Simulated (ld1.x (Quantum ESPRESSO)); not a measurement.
# A PAW potential for manganese, from input to tests, part 2 of 2

Do these settings give a usable potential? It is generated, then checked for transferability, scattering, ghosts and hardness.

ld1.x (Quantum ESPRESSO) 7.5; PBE, scalar-relativistic. The steps go on from the part before.

## Step 3: Testing the new file in other configurations

Mn.test.in reads:

```
 &input
   title='Mn', zed=25., rel=1, dft='PBE', iswitch=2,
   config='[Ar] 3d5 4s2 4p0'
 /
 &test
   file_pseudo='Mn.UPF', nconf=8,
   configts(1)='3s2 3p6 3d5 4s2 4p0',
   configts(2)='3s2 3p6 3d5 4s1 4p0',
   configts(3)='3s2 3p6 3d5 4s0 4p0',
   configts(4)='3s2 3p6 3d4 4s0 4p0',
   configts(5)='3s2 3p6 3d4 4s2 4p0',
   configts(6)='3s1 3p6 3d5 4s2 4p0',
   configts(7)='3s2 3p6 3d4 4s2 4p1',
   configts(8)='3s2 3p5 3d5 4s2 4p0'
 /
```

Started as:

```console
$ ld1.x < Mn.test.in > Mn.test.out
```

Mn.test.out, the pseudopotential blocks, each with the warnings that came before it:

```text
     ---------------------- Testing the pseudopotential ----------------------

     Mn
     scalar relativistic calculation

     atomic number is 25.00   valence charge is 15.00
     dft =SLA  PW   PBX  PBC   lsd =0 sic =0 latt =0  beta=0.20 tr2=1.0E-14
     mesh =1187 r(mesh) = 100.09544 xmin = -7.00 dx = 0.01250

     n l     nl             e AE (Ry)        e PS (Ry)    De AE-PS (Ry)
     1 0     3S   1( 2.00)       -6.31200       -6.31197       -0.00003
     2 1     3P   1( 6.00)       -4.01252       -4.01247       -0.00005
     3 2     3D   1( 5.00)       -0.49765       -0.49762       -0.00003
     2 0     4S   1( 2.00)       -0.37535       -0.37535       -0.00000
     3 1     4P   1( 0.00)       -0.10072       -0.10072        0.00000

     eps = 3.0E-15  iter =  8

     Etot =   -2316.594182 Ry,   -1158.297091 Ha,  -31518.869530 eV
     Etotps =  -285.836894 Ry,    -142.918447 Ha,   -3889.009062 eV

     Ekin =     237.586609 Ry,     118.793305 Ha,    3232.530498 eV
     Encl =    -594.688331 Ry,    -297.344166 Ha,   -8091.146941 eV
     Ehrt =     175.111338 Ry,      87.555669 Ha,    2382.511124 eV
     Ecxc =    -103.846510 Ry,     -51.923255 Ha,   -1412.903742 eV
     (Ecc =      -0.000711 Ry,      -0.000356 Ha,      -0.009678 eV)

     ---------------------- End of pseudopotential test ----------------------

     ---------------------- Testing the pseudopotential ----------------------

     Mn
     scalar relativistic calculation

     atomic number is 25.00   valence charge is 15.00
     dft =SLA  PW   PBX  PBC   lsd =0 sic =0 latt =0  beta=0.20 tr2=1.0E-14
     mesh =1187 r(mesh) = 100.09544 xmin = -7.00 dx = 0.01250

     n l     nl             e AE (Ry)        e PS (Ry)    De AE-PS (Ry)
     1 0     3S   1( 2.00)       -6.91644       -6.91425       -0.00220
     2 1     3P   1( 6.00)       -4.61791       -4.61683       -0.00108
     3 2     3D   1( 5.00)       -1.09569       -1.09462       -0.00108
     2 0     4S   1( 1.00)       -0.87298       -0.87320        0.00021
     3 1     4P   1( 0.00)       -0.52869       -0.52934        0.00065

     eps = 5.1E-15  iter = 18

     Etot =   -2315.975618 Ry,   -1157.987809 Ha,  -31510.453542 eV
     Etotps =  -285.218176 Ry,    -142.609088 Ha,   -3880.590970 eV
     dEtot_ae =       0.618564 Ry
     dEtot_ps =       0.618718 Ry,   Delta E=      -0.000155 Ry

     Ekin =     237.372086 Ry,     118.686043 Ha,    3229.611759 eV
     Encl =    -585.532678 Ry,    -292.766339 Ha,   -7966.577925 eV
     Ehrt =     166.444562 Ry,      83.222281 Ha,    2264.593629 eV
     Ecxc =    -103.502146 Ry,     -51.751073 Ha,   -1408.218433 eV
     (Ecc =      -0.000711 Ry,      -0.000356 Ha,      -0.009678 eV)

     ---------------------- End of pseudopotential test ----------------------

     ---------------------- Testing the pseudopotential ----------------------

     Mn
     scalar relativistic calculation

     atomic number is 25.00   valence charge is 15.00
     dft =SLA  PW   PBX  PBC   lsd =0 sic =0 latt =0  beta=0.20 tr2=1.0E-14
     mesh =1187 r(mesh) = 100.09544 xmin = -7.00 dx = 0.01250

     n l     nl             e AE (Ry)        e PS (Ry)    De AE-PS (Ry)
     1 0     3S   1( 2.00)       -7.62193       -7.61706       -0.00487
     2 1     3P   1( 6.00)       -5.32345       -5.32091       -0.00255
     3 2     3D   1( 5.00)       -1.78734       -1.78478       -0.00256
     2 0     4S   1( 0.00)       -1.42860       -1.42906        0.00045
     3 1     4P   1( 0.00)       -1.02115       -1.02733        0.00619  !

     eps = 4.0E-15  iter = 18

     Etot =   -2314.829120 Ry,   -1157.414560 Ha,  -31494.854637 eV
     Etotps =  -284.071252 Ry,    -142.035626 Ha,   -3864.986278 eV
     dEtot_ae =       1.765062 Ry
     dEtot_ps =       1.765642 Ry,   Delta E=      -0.000580 Ry

     Ekin =     236.645139 Ry,     118.322569 Ha,    3219.721134 eV
     Encl =    -574.561929 Ry,    -287.280964 Ha,   -7817.313281 eV
     Ehrt =     156.983944 Ry,      78.491972 Ha,    2135.875366 eV
     Ecxc =    -103.138406 Ry,     -51.569203 Ha,   -1403.269497 eV
     (Ecc =      -0.000711 Ry,      -0.000356 Ha,      -0.009678 eV)

     ---------------------- End of pseudopotential test ----------------------

     ---------------------- Testing the pseudopotential ----------------------

     Mn
     scalar relativistic calculation

     atomic number is 25.00   valence charge is 15.00
     dft =SLA  PW   PBX  PBC   lsd =0 sic =0 latt =0  beta=0.20 tr2=1.0E-14
     mesh =1187 r(mesh) = 100.09544 xmin = -7.00 dx = 0.01250

     n l     nl             e AE (Ry)        e PS (Ry)    De AE-PS (Ry)
     1 0     3S   1( 2.00)       -8.95436       -8.97742        0.02307  !
     2 1     3P   1( 6.00)       -6.63637       -6.64973        0.01336  !
     3 2     3D   1( 4.00)       -3.02839       -3.04461        0.01622  !
     2 0     4S   1( 0.00)       -2.21721       -2.21704       -0.00017
     3 1     4P   1( 0.00)       -1.72124       -1.80937        0.08813  !

     eps = 8.7E-15  iter = 24

     Etot =   -2312.438988 Ry,   -1156.219494 Ha,  -31462.335241 eV
     Etotps =  -281.676960 Ry,    -140.838480 Ha,   -3832.410275 eV
     dEtot_ae =       4.155194 Ry
     dEtot_ps =       4.159934 Ry,   Delta E=      -0.004741 Ry

     Ekin =     230.435466 Ry,     115.217733 Ha,    3135.234230 eV
     Encl =    -550.552758 Ry,    -275.276379 Ha,   -7490.651879 eV
     Ehrt =     140.281322 Ry,      70.140661 Ha,    1908.624620 eV
     Ecxc =    -101.840989 Ry,     -50.920495 Ha,   -1385.617246 eV
     (Ecc =      -0.000711 Ry,      -0.000356 Ha,      -0.009678 eV)

     ---------------------- End of pseudopotential test ----------------------

     ---------------------- Testing the pseudopotential ----------------------

     Mn
     scalar relativistic calculation

     atomic number is 25.00   valence charge is 15.00
     dft =SLA  PW   PBX  PBC   lsd =0 sic =0 latt =0  beta=0.20 tr2=1.0E-14
     mesh =1187 r(mesh) = 100.09544 xmin = -7.00 dx = 0.01250

     n l     nl             e AE (Ry)        e PS (Ry)    De AE-PS (Ry)
     1 0     3S   1( 2.00)       -7.38049       -7.40323        0.02273  !
     2 1     3P   1( 6.00)       -5.06571       -5.07806        0.01235  !
     3 2     3D   1( 4.00)       -1.48633       -1.50124        0.01491  !
     2 0     4S   1( 2.00)       -0.99661       -0.99599       -0.00062
     3 1     4P   1( 0.00)       -0.61290       -0.63233        0.01943  !

     eps = 4.8E-15  iter = 26

     Etot =   -2315.624946 Ry,   -1157.812473 Ha,  -31505.682401 eV
     Etotps =  -284.862323 Ry,    -142.431162 Ha,   -3875.749356 eV
     dEtot_ae =       0.969236 Ry
     dEtot_ps =       0.974570 Ry,   Delta E=      -0.005334 Ry

     Ekin =     233.593144 Ry,     116.796572 Ha,    3178.196627 eV
     Encl =    -576.162901 Ry,    -288.081450 Ha,   -7839.095617 eV
     Ehrt =     160.500621 Ry,      80.250310 Ha,    2183.722193 eV
     Ecxc =    -102.793187 Ry,     -51.396594 Ha,   -1398.572559 eV
     (Ecc =      -0.000711 Ry,      -0.000356 Ha,      -0.009678 eV)

     ---------------------- End of pseudopotential test ----------------------

     Warning: n=2, l=1 expected 0 nodes, found 1
     ---------------------- Testing the pseudopotential ----------------------

     Mn
     scalar relativistic calculation

     atomic number is 25.00   valence charge is 15.00
     dft =SLA  PW   PBX  PBC   lsd =0 sic =0 latt =0  beta=0.20 tr2=1.0E-14
     mesh =1187 r(mesh) = 100.09544 xmin = -7.00 dx = 0.01250

     n l     nl             e AE (Ry)        e PS (Ry)    De AE-PS (Ry)
     1 0     3S   1( 1.00)       -7.48036       -7.51576        0.03540  !
     2 1     3P   1( 6.00)       -5.16267       -5.18003        0.01736  !
     3 2     3D   1( 5.00)       -1.56588       -1.58919        0.02330  !
     2 0     4S   1( 2.00)       -1.00609       -1.00488       -0.00121
     3 1     4P   1( 0.00)       -0.61711       -0.64303        0.02592  !

     eps = 3.0E-15  iter = 18

     Etot =   -2309.721584 Ry,   -1154.860792 Ha,  -31425.363072 eV
     Etotps =  -278.947614 Ry,    -139.473807 Ha,   -3795.275632 eV
     dEtot_ae =       6.872598 Ry
     dEtot_ps =       6.889280 Ry,   Delta E=      -0.016682 Ry

     Ekin =     224.118856 Ry,     112.059428 Ha,    3049.292375 eV
     Encl =    -560.022061 Ry,    -280.011031 Ha,   -7619.488307 eV
     Ehrt =     159.221108 Ry,      79.610554 Ha,    2166.313528 eV
     Ecxc =    -102.265516 Ry,     -51.132758 Ha,   -1391.393228 eV
     (Ecc =      -0.000711 Ry,      -0.000356 Ha,      -0.009678 eV)

     ---------------------- End of pseudopotential test ----------------------

     ---------------------- Testing the pseudopotential ----------------------

     Mn
     scalar relativistic calculation

     atomic number is 25.00   valence charge is 15.00
     dft =SLA  PW   PBX  PBC   lsd =0 sic =0 latt =0  beta=0.20 tr2=1.0E-14
     mesh =1187 r(mesh) = 100.09544 xmin = -7.00 dx = 0.01250

     n l     nl             e AE (Ry)        e PS (Ry)    De AE-PS (Ry)
     1 0     3S   1( 2.00)       -6.84694       -6.83152       -0.01541  !
     2 1     3P   1( 6.00)       -4.53200       -4.50471       -0.02729  !
     3 2     3D   1( 4.00)       -0.95515       -0.93630       -0.01885  !
     2 0     4S   1( 2.00)       -0.52826       -0.51680       -0.01145  !
     3 1     4P   1( 1.00)       -0.19277       -0.19830        0.00553  !

     eps = 6.2E-15  iter = 20

     Etot =   -2316.020807 Ry,   -1158.010403 Ha,  -31511.068361 eV
     Etotps =  -285.269981 Ry,    -142.634990 Ha,   -3881.295818 eV
     dEtot_ae =       0.573375 Ry
     dEtot_ps =       0.566913 Ry,   Delta E=       0.006462 Ry

     Ekin =     234.144336 Ry,     117.072168 Ha,    3185.695984 eV
     Encl =    -584.870486 Ry,    -292.435243 Ha,   -7957.568346 eV
     Ehrt =     168.629712 Ry,      84.314856 Ha,    2294.324114 eV
     Ecxc =    -103.173543 Ry,     -51.586772 Ha,   -1403.747570 eV
     (Ecc =      -0.000711 Ry,      -0.000356 Ha,      -0.009678 eV)

     ---------------------- End of pseudopotential test ----------------------

     ---------------------- Testing the pseudopotential ----------------------

     Mn
     scalar relativistic calculation

     atomic number is 25.00   valence charge is 15.00
     dft =SLA  PW   PBX  PBC   lsd =0 sic =0 latt =0  beta=0.20 tr2=1.0E-14
     mesh =1187 r(mesh) = 100.09544 xmin = -7.00 dx = 0.01250

     n l     nl             e AE (Ry)        e PS (Ry)    De AE-PS (Ry)
     1 0     3S   1( 2.00)       -7.46049       -7.47511        0.01462  !
     2 1     3P   1( 5.00)       -5.14395       -5.15196        0.00801  !
     3 2     3D   1( 5.00)       -1.54863       -1.55761        0.00898  !
     2 0     4S   1( 2.00)       -1.00575       -1.00523       -0.00053
     3 1     4P   1( 0.00)       -0.61721       -0.64781        0.03060  !

     eps = 1.9E-15  iter = 22

     Etot =   -2312.038765 Ry,   -1156.019383 Ha,  -31456.889927 eV
     Etotps =  -281.276608 Ry,    -140.638304 Ha,   -3826.963217 eV
     dEtot_ae =       4.555417 Ry
     dEtot_ps =       4.560285 Ry,   Delta E=      -0.004869 Ry

     Ekin =     229.548945 Ry,     114.774473 Ha,    3123.172505 eV
     Encl =    -567.957286 Ry,    -283.978643 Ha,   -7727.452538 eV
     Ehrt =     159.614581 Ry,      79.807290 Ha,    2171.667001 eV
     Ecxc =    -102.482848 Ry,     -51.241424 Ha,   -1394.350185 eV
     (Ecc =      -0.000711 Ry,      -0.000356 Ha,      -0.009678 eV)

     ---------------------- End of pseudopotential test ----------------------
```

The tests as a table, with energies relative to 3s2 3p6 3d5 4s2 4p0. A star marks tests that logged a warning.

| valence configuration | charge | ΔE all-electron (eV) | error AE − PS (meV) |
| --- | --- | --- | --- |
| 3s2 3p6 3d5 4s1 4p0 | +1 | 8.416 | -2.1 |
| 3s2 3p6 3d5 4s0 4p0 | +2 | 24.015 | -7.9 |
| 3s2 3p6 3d4 4s0 4p0 | +3 | 56.534 | -65 |
| 3s2 3p6 3d4 4s2 4p0 | +1 | 13.187 | -73 |
| 3s1 3p6 3d5 4s2 4p0 * | +1 | 93.506 | -227 |
| 3s2 3p6 3d4 4s2 4p1 | 0 | 7.801 | +88 |
| 3s2 3p5 3d5 4s2 4p0 | +1 | 61.980 | -66 |

## Step 4: Does it scatter like the atom?

Taken from the files of the generation run. The phase is arctan(r·u′/u) with u = r·R, unwrapped, with energies in Ry. A pole is an energy at which the radial function vanishes at the test radius. The pseudo phase is shifted by a multiple of π to meet the all-electron one at the reference energy. Levels narrower than the energy grid can be missing from the poles. Left out: p, where the overlap operator is not positive , so their phases aren't trusted. The last column is the largest difference on the grid between −1 and +1 Ry.

| channel | radius (bohr) | reference (Ry) | poles AE | poles PS | window around the reference with phases within 0.05 rad (Ry) | largest difference near zero (rad) |
| --- | --- | --- | --- | --- | --- | --- |
| s | 1.89 | -0.38 | -6.16 | -6.16 | the whole range | 0.001 |
| d | 1.89 | -0.50 | 0.11 | 0.11 | the whole range | 0.001 |

Phases (rad) along the scan:

```tsv
E (Ry)	s AE	s PS	d AE	d PS
-8.00	1.335	1.335	1.385	1.385
-7.52	1.310	1.310	1.379	1.379
-7.04	1.255	1.255	1.373	1.372
-6.56	0.855	0.855	1.365	1.365
-6.08	-1.623	-1.623	1.357	1.357
-5.60	-1.732	-1.732	1.348	1.348
-5.12	-1.772	-1.772	1.337	1.337
-4.64	-1.798	-1.798	1.325	1.324
-4.16	-1.822	-1.822	1.310	1.309
-3.68	-1.847	-1.847	1.291	1.291
-3.20	-1.874	-1.874	1.268	1.267
-2.72	-1.906	-1.905	1.236	1.235
-2.24	-1.945	-1.945	1.188	1.188
-1.76	-1.996	-1.996	1.107	1.106
-1.28	-2.065	-2.065	0.920	0.919
-0.80	-2.165	-2.164	0.132	0.131
-0.32	-2.319	-2.319	-1.265	-1.265
0.16	-2.574	-2.574	-1.590	-1.590
0.64	-2.991	-2.991	-1.718	-1.718
1.12	-3.517	-3.516	-1.802	-1.803
1.60	-3.935	-3.933	-1.881	-1.881
2.08	-4.191	-4.189	-1.970	-1.970
2.56	-4.346	-4.344	-2.090	-2.090
3.04	-4.446	-4.444	-2.279	-2.279
3.52	-4.516	-4.514	-2.609	-2.612
4.00	-4.567	-4.565	-3.160	-3.170
4.48	-4.607	-4.605	-3.739	-3.753
4.96	-4.639	-4.637	-4.100	-4.114
```

## Step 5: Cutoff and ghost test in a Bessel basis

This step uses the generator's waves and projectors in a separate script. Basis: spherical Bessel functions vanishing at 20 bohr, q² up to the cutoff; potential fixed at the reference.

No cutoffs are read. The overlap operator is not positive in p (lowest eigenvalue -5.812), so the test is not defined there. The ghost test is not conclusive.

## Step 6: Results

What follows sums up all 2 parts.

```
                                                quantity                                                           value
                                                 cutoffs                                                  not determined
                                            bound ghosts                                                  not determined
                            largest test error (AE − PS)  -227 meV, for 3s1 3p6 3d5 4s2 4p0 (this test logged a warning)
largest phase difference near zero energy, channels read                                                       0.001 rad
         lowest eigenvalue of the overlap (Bessel basis)                                                      -5.812 (p)
```

**Reading.** The overlap operator is not positive definite in p, so a plane-wave run would break down once the basis is large enough. The worst unpolarised test, 3s1 3p6 3d5 4s2 4p0, is off by 227 meV on 93.5 eV; by total energies transferability rates as fair for so large an energy. That test lies far up in energy; among those under 40 eV, nearer to bonding, the largest error is 88 meV. No cutoffs are read. Ghosts could not be judged. Near zero energy the phases of the channels with partial waves that could be evaluated agree within 0.001 rad. These are tests on the free atom; a crystal test is still owed.

Run time: the run behind this took 1.7 s on one thread of Arm Neoverse V2. The machine was shared, so the time is rough.
